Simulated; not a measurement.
**Be3Rh: a trial structure relaxed**

Aim: relax Be3Rh from this start, Cu3Au (L1_2) type (Pm-3m, No. 221), and see where it ends.

Method: DFT PBE, scalar-relativistic, plane waves, PAW.

### Step 1. Starting point

It takes space group Pm-3m (No. 221, cubic). The conventional cell has a = 3.335 Å, b = 3.335 Å, c = 3.335 Å, α = 90.00°, β = 90.00°, γ = 90.00°. Be (site symmetry 4/mmm) is surrounded by 8 Be at 2.36 Å and 4 Rh at 2.36 Å. Rh (site symmetry m-3m) has 12 Be at 2.36 Å as nearest neighbours.

Coordinates:

```cif
data_structure
_symmetry_space_group_name_H-M 'P 1'
_symmetry_Int_Tables_number 1
_cell_length_a 3.3351
_cell_length_b 3.3351
_cell_length_c 3.3351
_cell_angle_alpha 90.000
_cell_angle_beta 90.000
_cell_angle_gamma 90.000
_cell_volume 37.09
loop_
_atom_site_label
_atom_site_type_symbol
_atom_site_fract_x
_atom_site_fract_y
_atom_site_fract_z
_atom_site_occupancy
Be1 Be 0.00000 0.50000 0.50000 1
Be2 Be 0.50000 0.00000 0.50000 1
Be3 Be 0.50000 0.50000 0.00000 1
Rh1 Rh 0.00000 0.00000 0.00000 1
```

### Step 2. Quick check of gap, pressure and forces

File input.yaml:

```yaml
crystal:
  lattice:
    - [3.3350677122, 0.0, 0.0]
    - [0.0, 3.3350677122, 0.0]
    - [0.0, 0.0, 3.3350677122]
  atoms:
    - { symbol: Be, position: [0.0, 0.5, 0.5] }
    - { symbol: Be, position: [0.5, 0.0, 0.5] }
    - { symbol: Be, position: [0.5, 0.5, 0.0] }
    - { symbol: Rh, position: [0.0, 0.0, 0.0] }
basis:
  ecutwfc: 420
kpoints:
  mp_grid: { grid: [6, 6, 6] }
hamiltonian:
  xc: pbe
scf:
  occupations: { method: gaussian, width: 0.1 }
  lower_state_search: "off"
output:
  forces: true
  stress: true
  eigenvalues: true
```

On the command line:

```sh
> dft run input.yaml --threads 1 --pin off --max-ram 2560MiB --backend cpu --events-out ev --progress --plain --runs-dir out
```

Log, cut to the lines that bear on the results:

```text
Warning: RAYON_NUM_THREADS=1 ignored (pool sized by the plan → 1); use --threads N
[...]
Pseudopotentials: kind: paw
Pseudopotential: Be, paw, valence charge 2, recommended cutoff 420 eV (normal), Be.paw
Pseudopotential: Rh, paw, valence charge 17, recommended cutoff 420 eV (normal), Rh.paw
Functional definition: PBE
[...]
Crystal: 4 atoms, lattice volume = 37.095 Å³
Basis set: ecut = 420 eV, 739 PW (Γ), exchange–correlation on 48×48×48 points (8 copies of the dense FFT grid, shifted against one another)
Bands: 16, of which v1, the nominal top of the filled ones, is band 12 counted from 1 (11 counted from 0)
Symmetry: 48 space group operations
Space group: Pm-3m (ITA 221), of the structure as read, at distance tolerance 3.3e-5 Å
[...]
E sigma→0 (E₀):  -6682.749585 eV
Entropy (-TS):   -0.002769 eV (-0.692 meV/atom)
Fermi energy:    13.383917 eV
[...]
--- Forces (eV/Å), atoms counted from 1 ---
  atom   1  Be     0.00000000    -0.00000000     0.00000000
  atom   2  Be    -0.00000000    -0.00000000     0.00000000
  atom   3  Be    -0.00000000    -0.00000000    -0.00000000
  atom   4  Rh    -0.00000000     0.00000000     0.00000000
[...]
--- Stress (GPa, compression-positive) ---
        5.873252       0.000000       0.000000
       -0.000000       5.873252       0.000000
        0.000000       0.000000       5.873252
  P = ⅓ Tr σ = 5.8733 GPa (58.733 kbar)
--- Band table (eV; the first three rows and the last of 20) ---
  k-point 0: bands = ["-65.2768", "-33.2065", "-33.2065", "-33.2065", "3.2794", "8.8557", "8.8557", "11.1233", "11.1233", "11.1233", "12.6746", "12.6746", "12.6746", "19.3696", "21.3526", "21.3526"]
[...]
```

Wall time 1.1 s (1 thread of Intel Xeon Platinum 8259CL at 2.50GHz (Skylake/Cascade Lake), shared host); peak memory 0.34 GiB.

Read-out: pressure 5.9 GPa, largest force 0.00 eV/Å, gap on this mesh none (metal). With stress or forces this large, a rough relaxation on a coarse mesh goes ahead of the careful one.

### Step 3. Coarse relaxation

Changes to input.yaml since step 2:

```diff
@@ -23 +23,6 @@
   eigenvalues: true
+relax:
+  adjacent_minimum: "off"
+  f_tol: 0.04
+  max_steps: 70
+  cell: { stress_tol: 0.4 }
```

On the command line:

```sh
> dft run input.yaml --threads 1 --pin off --max-ram 2560MiB --backend cpu --events-out ev --progress --plain --runs-dir out
```

Log:

```text
Warning: RAYON_NUM_THREADS=1 ignored (pool sized by the plan → 1); use --threads N
Engine: dft, x86_64-unknown-linux-gnu
Pseudopotentials: kind: paw
Pseudopotential: Be, paw, valence charge 2, recommended cutoff 420 eV (normal), Be.paw
Pseudopotential: Rh, paw, valence charge 17, recommended cutoff 420 eV (normal), Rh.paw
Functional definition: PBE
  parameter kappa = 0.804
  parameter beta = 0.06672455060314922
  exchange = pbe_x(kappa = kappa, mu = beta*pi^2/3)
  correlation = pbe_c(beta = beta)
Crystal: 4 atoms, lattice volume = 37.095 Å³
Basis set: ecut = 420 eV, 739 PW (Γ), exchange–correlation on 48×48×48 points (8 copies of the dense FFT grid, shifted against one another)
Bands: 16, of which v1, the nominal top of the filled ones, is band 12 counted from 1 (11 counted from 0)
Symmetry: 48 space group operations
Space group: Pm-3m (ITA 221), of the structure as read, at distance tolerance 3.3e-5 Å
k-points: 20 of 216
Non-local potential: Be, projectors of the file, l = 0: 2, l = 1: 2, l = 2: 1
Non-local potential: Rh, projectors of the file, l = 0: 3, l = 1: 2, l = 2: 2, l = 3: 1
PAW form: soft (Blöchl's): semilocal exchange-correlation on the pseudo side does not see the compensation charge
PAW one-centre angular grid: Be, 110 points (default); XC on 64 Gauss nodes
PAW one-centre angular grid: Rh, 590 points (default); XC on 64 Gauss nodes
Initial density: superposition of atomic densities (neutral atoms: chi_scale 0, normalization atom), corrected by the library's trained network
Initial wavefunctions: pseudopotential atomic-orbital guess
Functional: x = pbe(κ = 0.804, μ = 0.2195149727645171), c = pbe(β = 0.06672455060314922)
SCF iter   1: F=—  HF=-6682.753752 eV  |F-HF|=—  |Δ(HF+E_count)|=         —  Δρ=6.82e-3  dr2=9.75e-3  ethr=1.77e-3  ⟨swp⟩=5.1  Hψ=1615  notcnv=0
preconditioner: auto → none  [insulator: Δε(μ)=0.135 eV  Ē_g=8.621 eV  σ=0.100 eV  W_gap=0.66  n_scr=6 (ndim 8)  ℏωp=23.6 eV  f_vac=0.000  D(μ)=0.59/eV (n_scr^D=0)  ε∞_Penn≈8.5]
SCF iter   2: F=—  HF=-6682.751372 eV  |F-HF|=—  |Δ(HF+E_count)|=   2.38e-3  Δρ=2.99e-3  dr2=1.21e-3  ethr=4.24e-5  ⟨swp⟩=1.6  Hψ=522  notcnv=0
SCF iter   3: F=—  HF=-6682.751115 eV  |F-HF|=—  |Δ(HF+E_count)|=   2.57e-4  Δρ=4.91e-4  dr2=3.87e-5  ethr=5.28e-6  ⟨swp⟩=2.1  Hψ=381  notcnv=0
SCF iter   4: F=—  HF=-6682.750969 eV  |F-HF|=—  |Δ(HF+E_count)|=   1.46e-4  Δρ=1.04e-4  dr2=1.03e-6  ethr=1.68e-7  ⟨swp⟩=2.2  Hψ=442  notcnv=0
iter 5 did not close the SCF: its close was put off for the readings that it lacked (scf_convergence_deferred on its scf_iter line)
SCF iter   5: F=-6682.750969 eV  HF=-6682.750969 eV  |F-HF|=1.24e-8  |Δ(HF+E_count)|=   1.87e-7  Δρ=9.13e-6  dr2=2.26e-8  ethr=4.47e-9  ⟨swp⟩=2.1  Hψ=542  notcnv=0
SCF iter   6: F=-6682.750969 eV  HF=-6682.750969 eV  |F-HF|=6.57e-10  |Δ(HF+E_count)|=  3.53e-10  Δρ=1.37e-6  dr2=8.58e-10  ethr=9.81e-11  ⟨swp⟩=3.0  Hψ=1067  notcnv=0
SCF 1 converged in 6 iterations: F = -6682.750969 eV  dr2 = 8.58e-10
relax step   1: F+E_penalty+E_count = -6682.75096908 eV  Δ(F+E_penalty+E_count) = +0.000e0 eV  max|allowed force component| = 1.122e-30 eV/Å  Δτ_max = 0.0000 Å  P = +5.873 GPa  Ω = 37.095 Å³  (6 SCF iters, dr2 threshold 1.00e-7 eV, accepted)
Crystal: 4 atoms, lattice volume = 38.158 Å³
Initial density: handed on by an earlier stage of this run
Initial wavefunctions: those handed on with the density
iter 1 solved again at ethr=1.15e-4 eV; its pass at ethr=3.10e-3 eV (dr2=2.64e-2 eV) is discarded
SCF iter   1: F=—  HF=-6682.777583 eV  |F-HF|=—  |Δ(HF+E_count)|=         —  Δρ=6.54e-3  dr2=2.91e-2  ethr=1.15e-4  ⟨swp⟩=1.0  Hψ=1922  notcnv=0
preconditioner: auto → none  [insulator: Δε(μ)=0.204 eV  Ē_g=8.462 eV  σ=0.100 eV  W_gap=0.83  n_scr=6 (ndim 8)  ℏωp=23.3 eV  f_vac=0.000  D(μ)=0.79/eV (n_scr^D=6)  ε∞_Penn≈8.6]
SCF iter   2: F=—  HF=-6682.772514 eV  |F-HF|=—  |Δ(HF+E_count)|=   5.07e-3  Δρ=1.38e-3  dr2=1.10e-3  ethr=1.15e-4  ⟨swp⟩=1.7  Hψ=362  notcnv=0
SCF iter   3: F=—  HF=-6682.772292 eV  |F-HF|=—  |Δ(HF+E_count)|=   2.22e-4  Δρ=3.08e-4  dr2=2.63e-5  ethr=4.80e-6  ⟨swp⟩=1.8  Hψ=382  notcnv=0
SCF iter   4: F=—  HF=-6682.772192 eV  |F-HF|=—  |Δ(HF+E_count)|=   9.99e-5  Δρ=4.38e-5  dr2=2.36e-7  ethr=1.14e-7  ⟨swp⟩=2.5  Hψ=548  notcnv=0
iter 5 did not close the SCF: its close was put off for the readings that it lacked (scf_convergence_deferred on its scf_iter line)
SCF iter   5: F=-6682.772192 eV  HF=-6682.772192 eV  |F-HF|=2.09e-9  |Δ(HF+E_count)|=   8.28e-8  Δρ=6.63e-6  dr2=4.00e-9  ethr=1.02e-9  ⟨swp⟩=1.2  Hψ=342  notcnv=0
SCF iter   6: F=-6682.772192 eV  HF=-6682.772192 eV  |F-HF|=2.00e-11  |Δ(HF+E_count)|=   2.15e-9  Δρ=3.84e-7  dr2=2.84e-11  ethr=1.74e-11  ⟨swp⟩=1.9  Hψ=847  notcnv=0
SCF 2 converged in 6 iterations: F = -6682.772192 eV  dr2 = 2.84e-11
relax step   2: F+E_penalty+E_count = -6682.77219202 eV  Δ(F+E_penalty+E_count) = -2.122e-2 eV  max|allowed force component| = 1.315e-31 eV/Å  Δτ_max = 0.0000 Å  P = +0.775 GPa  Ω = 38.158 Å³  energy of the carried Pulay correction = -4.338e-4 eV  (6 SCF iters, dr2 threshold 4.00e-7 eV, accepted)
Crystal: 4 atoms, lattice volume = 38.324 Å³
iter 1 solved again at ethr=2.93e-6 eV; its pass at ethr=3.10e-3 eV (dr2=6.74e-4 eV) is discarded
SCF iter   1: F=—  HF=-6682.772764 eV  |F-HF|=—  |Δ(HF+E_count)|=         —  Δρ=1.00e-3  dr2=6.85e-4  ethr=2.93e-6  ⟨swp⟩=1.0  Hψ=1601  notcnv=0
preconditioner: auto → none  [insulator: Δε(μ)=0.198 eV  Ē_g=8.402 eV  σ=0.100 eV  W_gap=0.82  n_scr=6 (ndim 8)  ℏωp=23.2 eV  f_vac=0.000  D(μ)=0.67/eV (n_scr^D=0)  ε∞_Penn≈8.6]
SCF iter   2: F=—  HF=-6682.772647 eV  |F-HF|=—  |Δ(HF+E_count)|=   1.16e-4  Δρ=2.13e-4  dr2=2.77e-5  ethr=2.93e-6  ⟨swp⟩=1.5  Hψ=338  notcnv=0
SCF iter   3: F=—  HF=-6682.772546 eV  |F-HF|=—  |Δ(HF+E_count)|=   1.01e-4  Δρ=4.44e-5  dr2=5.22e-7  ethr=1.20e-7  ⟨swp⟩=2.0  Hψ=387  notcnv=0
iter 4 did not close the SCF: its close was put off for the readings that it lacked (scf_convergence_deferred on its scf_iter line)
SCF iter   4: F=-6682.772546 eV  HF=-6682.772546 eV  |F-HF|=1.16e-10  |Δ(HF+E_count)|=   6.47e-8  Δρ=7.09e-6  dr2=7.18e-9  ethr=2.27e-9  ⟨swp⟩=2.5  Hψ=557  notcnv=0
iter 5 did not close the SCF: its close was put off for the readings that it lacked (scf_convergence_deferred on its scf_iter line)
SCF iter   5: F=-6682.772546 eV  HF=-6682.772546 eV  |F-HF|=1.27e-11  |Δ(HF+E_count)|=   1.35e-9  Δρ=7.07e-7  dr2=5.22e-11  ethr=3.12e-11  ⟨swp⟩=1.9  Hψ=400  notcnv=0
SCF iter   6: F=-6682.772546 eV  HF=-6682.772546 eV  |F-HF|=3.64e-12  |Δ(HF+E_count)|=  2.73e-11  Δρ=9.49e-8  dr2=2.77e-12  ethr=1.00e-12  ⟨swp⟩=1.0  Hψ=739  notcnv=0
SCF 3 converged in 6 iterations: F = -6682.772546 eV  dr2 = 2.77e-12
relax step   3: F+E_penalty+E_count = -6682.77254607 eV  Δ(F+E_penalty+E_count) = -3.540e-4 eV  max|allowed force component| = 4.211e-31 eV/Å  Δτ_max = 0.0000 Å  P = +0.036 GPa  Ω = 38.324 Å³  energy of the carried Pulay correction = -5.008e-4 eV  (6 SCF iters, dr2 threshold 4.00e-7 eV, accepted)
Initial wavefunctions: pseudopotential atomic-orbital guess (no wavefunctions were taken with the density)
iter 1 solved again at ethr=7.13e-8 eV; its pass at ethr=3.10e-3 eV (dr2=1.64e-5 eV) is discarded
SCF iter   1: F=—  HF=-6682.773040 eV  |F-HF|=—  |Δ(HF+E_count)|=         —  Δρ=3.78e-4  dr2=1.29e-6  ethr=7.13e-8  ⟨swp⟩=2.9  Hψ=2380  notcnv=0
preconditioner: auto → none  [insulator: Δε(μ)=0.193 eV  Ē_g=8.396 eV  σ=0.100 eV  W_gap=0.81  n_scr=6 (ndim 8)  ℏωp=23.2 eV  f_vac=0.000  D(μ)=0.65/eV (n_scr^D=0)  ε∞_Penn≈8.7]
SCF iter   2: F=—  HF=-6682.773033 eV  |F-HF|=—  |Δ(HF+E_count)|=   7.04e-6  Δρ=1.89e-4  dr2=3.10e-7  ethr=5.62e-9  ⟨swp⟩=1.1  Hψ=327  notcnv=0
SCF iter   3: F=—  HF=-6682.773056 eV  |F-HF|=—  |Δ(HF+E_count)|=   2.38e-5  Δρ=8.02e-6  dr2=7.92e-9  ethr=1.35e-9  ⟨swp⟩=1.0  Hψ=320  notcnv=0
iter 4 did not close the SCF: its close was put off for the readings that it lacked (scf_convergence_deferred on its scf_iter line)
SCF iter   4: F=-6682.773056 eV  HF=-6682.773056 eV  |F-HF|=1.91e-10  |Δ(HF+E_count)|=   2.78e-8  Δρ=7.28e-7  dr2=2.99e-11  ethr=3.44e-11  ⟨swp⟩=2.5  Hψ=518  notcnv=0
iter 5 did not close the SCF: its close was put off for the readings that it lacked (scf_convergence_deferred on its scf_iter line)
SCF iter   5: F=-6682.773056 eV  HF=-6682.773056 eV  |F-HF|=0.00e0  |Δ(HF+E_count)|=  1.96e-10  Δρ=1.28e-7  dr2=1.25e-12  ethr=1.00e-12  ⟨swp⟩=1.0  Hψ=320  notcnv=0
iter 6 did not close the SCF: its close was put off for the readings that it lacked (scf_convergence_deferred on its scf_iter line)
SCF iter   6: F=-6682.773056 eV  HF=-6682.773056 eV  |F-HF|=3.64e-12  |Δ(HF+E_count)|=  1.82e-12  Δρ=1.31e-8  dr2=1.40e-14  ethr=1.00e-12  ⟨swp⟩=1.0  Hψ=320  notcnv=0
iter 7 did not close the SCF: its close was put off for the readings that it lacked (scf_convergence_deferred on its scf_iter line)
SCF iter   7: F=-6682.773056 eV  HF=-6682.773056 eV  |F-HF|=1.82e-12  |Δ(HF+E_count)|=  1.82e-12  Δρ=1.83e-9  dr2=2.84e-16  ethr=1.00e-12  ⟨swp⟩=1.0  Hψ=320  notcnv=0
SCF iter   8: F=-6682.773056 eV  HF=-6682.773056 eV  |F-HF|=2.73e-12  |Δ(HF+E_count)|=  1.82e-12  Δρ=2.36e-10  dr2=3.09e-17  ethr=1.00e-12  ⟨swp⟩=1.0  Hψ=720  notcnv=0
SCF 4 converged in 8 iterations: F = -6682.773056 eV  dr2 = 3.09e-17
relax step   4: F+E_penalty+E_count = -6682.77305646 eV  Δ(F+E_penalty+E_count) = -5.104e-4 eV  max|allowed force component| = 1.461e-30 eV/Å  Δτ_max = 0.0000 Å  P = +0.043 GPa  Ω = 38.324 Å³  stress off target by 4.29e-2 GPa  SCF on the basis re-selected at this cell (its energy is not comparable with the rows above)  (8 SCF iters)
basis re-selected at this cell: Δ(F+E_penalty+E_count) = -5.104e-4 eV, ΔP = +0.006 GPa vs the last step (what re-selecting the basis moved, of the pressure what is left beyond the Pulay correction that the steps carried, after the strain that the cell walked since its last selection, with what the two solves' SCF thresholds leave and, on support functions, any second-order correction that the steps lacked; it is no measure of the basis error at this ecutwfc). This SCF's stress stands 4.29e-2 GPa from its target on what of the cell is left free (relax.cell.stress_tol is 4.00e-1 GPa) and its largest allowed force component is 1.46e-30 eV/Å (relax.f_tol is 4.00e-2 eV/Å): within both
SCF converged after 8 iterations
Free energy (F): -6682.773056 eV
Harris-Foulkes:  -6682.773056 eV  (|F-HF|=2.73e-12)
Internal energy: -6682.769808 eV  (E = F + TS)
E sigma→0 (E₀):  -6682.771432 eV
Entropy (-TS):   -0.003248 eV (-0.812 meV/atom)
Fermi energy:    12.851263 eV
--- Per-component energies (eV) ---
  E_band       = -198.733542
  E_kinetic    = 636.613175
  E_local      = -2479.273724  (includes V_loc(G=0)·N_el)
  E_nonlocal   = 368.341004
  E_hartree    = 946.904834
  E_xc         = -281.806102
  E_vxc        = -341.824815  (∫ρ·V_xc dr)
  E_paw        = -3766.163341  (= ΣΔE_a)
  E_vpaw       = -276.399667  (= ΣTr[D̂ρ^β])
  E_aug_tail   = 0.000816  (compensation charges beyond the density's cutoff)
  E_ewald      = -2107.386470
  E_smearing   = -0.003248  (= −TS)
  E_closure    = -0.000000  (closes the sum)
  Σ components = -6682.773056   (vs F -6682.773056, Δ=0.00e0)
--- Forces (eV/Å), atoms counted from 1 ---
  atom   1  Be    -0.00000000    -0.00000000    -0.00000000
  atom   2  Be     0.00000000    -0.00000000    -0.00000000
  atom   3  Be    -0.00000000    -0.00000000     0.00000000
  atom   4  Rh    -0.00000000    -0.00000000    -0.00000000
  max |Σ_I F_I| component: 2.31e-30 eV/Å
--- Stress (GPa, compression-positive) ---
        0.042857       0.000000      -0.000000
        0.000000       0.042857      -0.000000
       -0.000000      -0.000000       0.042857
  P = ⅓ Tr σ = 0.0429 GPa (0.429 kbar)
--- Band table (eV; the first three rows and the last of 20) ---
  k-point 0: bands = ["-65.7372", "-33.6610", "-33.6610", "-33.6610", "2.9480", "8.5015", "8.5015", "10.6745", "10.6745", "10.6745", "12.1987", "12.1987", "12.1987", "18.7205", "20.7194", "20.7194"]
  k-point 1: bands = ["-65.7367", "-33.6701", "-33.6601", "-33.6601", "3.2757", "8.3491", "8.4820", "9.9508", "9.9508", "10.7011", "11.5269", "13.2092", "13.2092", "19.4599", "20.6510", "20.6510"]
  k-point 2: bands = ["-65.7359", "-33.6881", "-33.6583", "-33.6583", "4.2060", "7.2946", "8.4432", "9.1737", "9.1737", "10.7552", "11.3182", "14.8991", "14.8991", "18.7528", "19.2930", "19.2930"]
  k-point 19: bands = ["-65.7321", "-33.6918", "-33.6918", "-33.6918", "7.9633", "7.9633", "7.9633", "8.8857", "10.4472", "10.4472", "10.4472", "11.5470", "11.5470", "16.8944", "17.9595", "17.9595"]
--- Relaxed structure (3 steps of the walk, 3 accepted, 1 SCFs on fresh bases) ---
  F+E_penalty+E_count = -6682.77305646 eV   max|allowed force component| = 1.461e-30 eV/Å   (the final SCF, on the basis selected at the relaxed cell)
  cell:  # Å, volume = 38.3244 Å³
    - [3.3715142500105073, -5.617295671129438e-34, -3.851859888774472e-34]
    - [-5.617295671129438e-34, 3.3715142500105073, 0.0]
    - [-3.851859888774472e-34, 0.0, 3.3715142500105073]
  atoms:
    - { symbol: Be, position: [-1.3534652656808357e-36, 0.5, 0.5] }
    - { symbol: Be, position: [0.5, -9.775026918808334e-37, 0.5] }
    - { symbol: Be, position: [0.5, 0.5, -8.27117662360762e-37] }
    - { symbol: Rh, position: [4.0603957970440185e-36, 2.255775442802224e-37, 7.519251476005415e-38] }
```

It took 4.6 s on 1 thread of Intel Xeon Platinum 8259CL at 2.50GHz (Skylake/Cascade Lake), shared host; peak memory 0.33 GiB.

Step by step:

| step | E - E(step 1) (eV/cell) | largest force component (eV/Å) | pressure (GPa) | volume (Å³) |
| --- | --- | --- | --- | --- |
| 1 | 0.0000 | 0.0000 | 5.87 | 37.09 |
| 2 | -0.0212 | 0.0000 | 0.77 | 38.16 |
| 3 | -0.0216 | 0.0000 | 0.04 | 38.32 |
| 4 | -0.0221 | 0.0000 | 0.04 | 38.32 |

Step 1 is the start. Step 4 repeats the geometry before it on a plane-wave basis chosen anew for that cell, so its energy need not be comparable with the rows above.

|  | before | after | change |
| --- | --- | --- | --- |
| a (Å) | 3.335 | 3.372 | +1.1 % |
| b (Å) | 3.335 | 3.372 | +1.1 % |
| c (Å) | 3.335 | 3.372 | +1.1 % |
| volume (Å³/atom) | 9.27 | 9.58 | +3.3 % |
| shortest distance (Å) | 2.358 | 2.384 | +1.1 % |
| space group (0.01 Å) | Pm-3m | Pm-3m | same |

Forces and stress were held to the start's 48 operations: a distortion of lower symmetry was not tested.

### Step 4. Relaxing cell and atoms

File input.yaml:

```yaml
crystal:
  lattice:
    - [3.37151425, 0.0, 0.0]
    - [0.0, 3.37151425, 0.0]
    - [0.0, 0.0, 3.37151425]
  atoms:
    - { symbol: Be, position: [0.0, 0.5, 0.5] }
    - { symbol: Be, position: [0.5, 0.0, 0.5] }
    - { symbol: Be, position: [0.5, 0.5, 0.0] }
    - { symbol: Rh, position: [0.0, 0.0, 0.0] }
basis:
  ecutwfc: 420
kpoints:
  mp_grid: { grid: [14, 14, 14] }
hamiltonian:
  xc: pbe
scf:
  occupations: { method: gaussian, width: 0.1 }
output:
  forces: true
  stress: true
  eigenvalues: true
relax:
  adjacent_minimum: "off"
  f_tol: 0.01
  max_steps: 80
  cell: { stress_tol: 0.05 }
```

On the command line:

```sh
> dft run input.yaml --threads 1 --pin off --max-ram 2560MiB --backend cpu --events-out ev --progress --plain --runs-dir out
```

Log, cut to the lines that bear on the results:

```text
Warning: RAYON_NUM_THREADS=1 ignored (pool sized by the plan → 1); use --threads N
[...]
Pseudopotentials: kind: paw
Pseudopotential: Be, paw, valence charge 2, recommended cutoff 420 eV (normal), Be.paw
Pseudopotential: Rh, paw, valence charge 17, recommended cutoff 420 eV (normal), Rh.paw
Functional definition: PBE
[...]
Crystal: 4 atoms, lattice volume = 38.324 Å³
[...]
  cell:  # Å, volume = 38.3856 Å³
    - [3.3733081312596833, -1.2037062152420224e-35, -1.6049416203226965e-35]
    - [-1.2037062152420224e-35, 3.3733081312596833, 4.012354050806741e-36]
    - [-8.024708101613482e-36, 4.012354050806741e-36, 3.3733081312596833]
  atoms:
    - { symbol: Be, position: [3.2541107034249276e-38, 0.5, 0.5] }
    - { symbol: Be, position: [0.5, -2.789237745792801e-38, 0.5] }
    - { symbol: Be, position: [0.5, 0.5, 9.297459152642698e-39] }
    - { symbol: Rh, position: [3.2541107034249317e-38, 9.297459152642661e-39, 9.297459152642663e-39] }
```

Wall time 19 s (1 thread of Intel Xeon Platinum 8259CL at 2.50GHz (Skylake/Cascade Lake), shared host); peak memory 0.43 GiB.

The steps of the relaxation:

```
step  energy from step 1 (eV/cell)  largest force component (eV/Å)  pressure (GPa)  volume (Å³)
   1                        0.0000                          0.0000            0.29        38.32
   2                        0.0000                          0.0000            0.03        38.39
   3                       -0.0001                          0.0000            0.03        38.39
```

Step 1 is the start. Step 3 repeats the geometry before it on a plane-wave basis chosen anew for that cell, so its energy need not be comparable with the rows above.

|  | before | after | change |
| --- | --- | --- | --- |
| a (Å) | 3.372 | 3.373 | +0.1 % |
| b (Å) | 3.372 | 3.373 | +0.1 % |
| c (Å) | 3.372 | 3.373 | +0.1 % |
| volume (Å³/atom) | 9.58 | 9.60 | +0.2 % |
| shortest distance (Å) | 2.384 | 2.385 | +0.1 % |
| space group (0.01 Å) | Pm-3m | Pm-3m | same |

Forces and stress were held to the start's 48 operations: a distortion of lower symmetry was not tested.

[end of part 1 of 2]
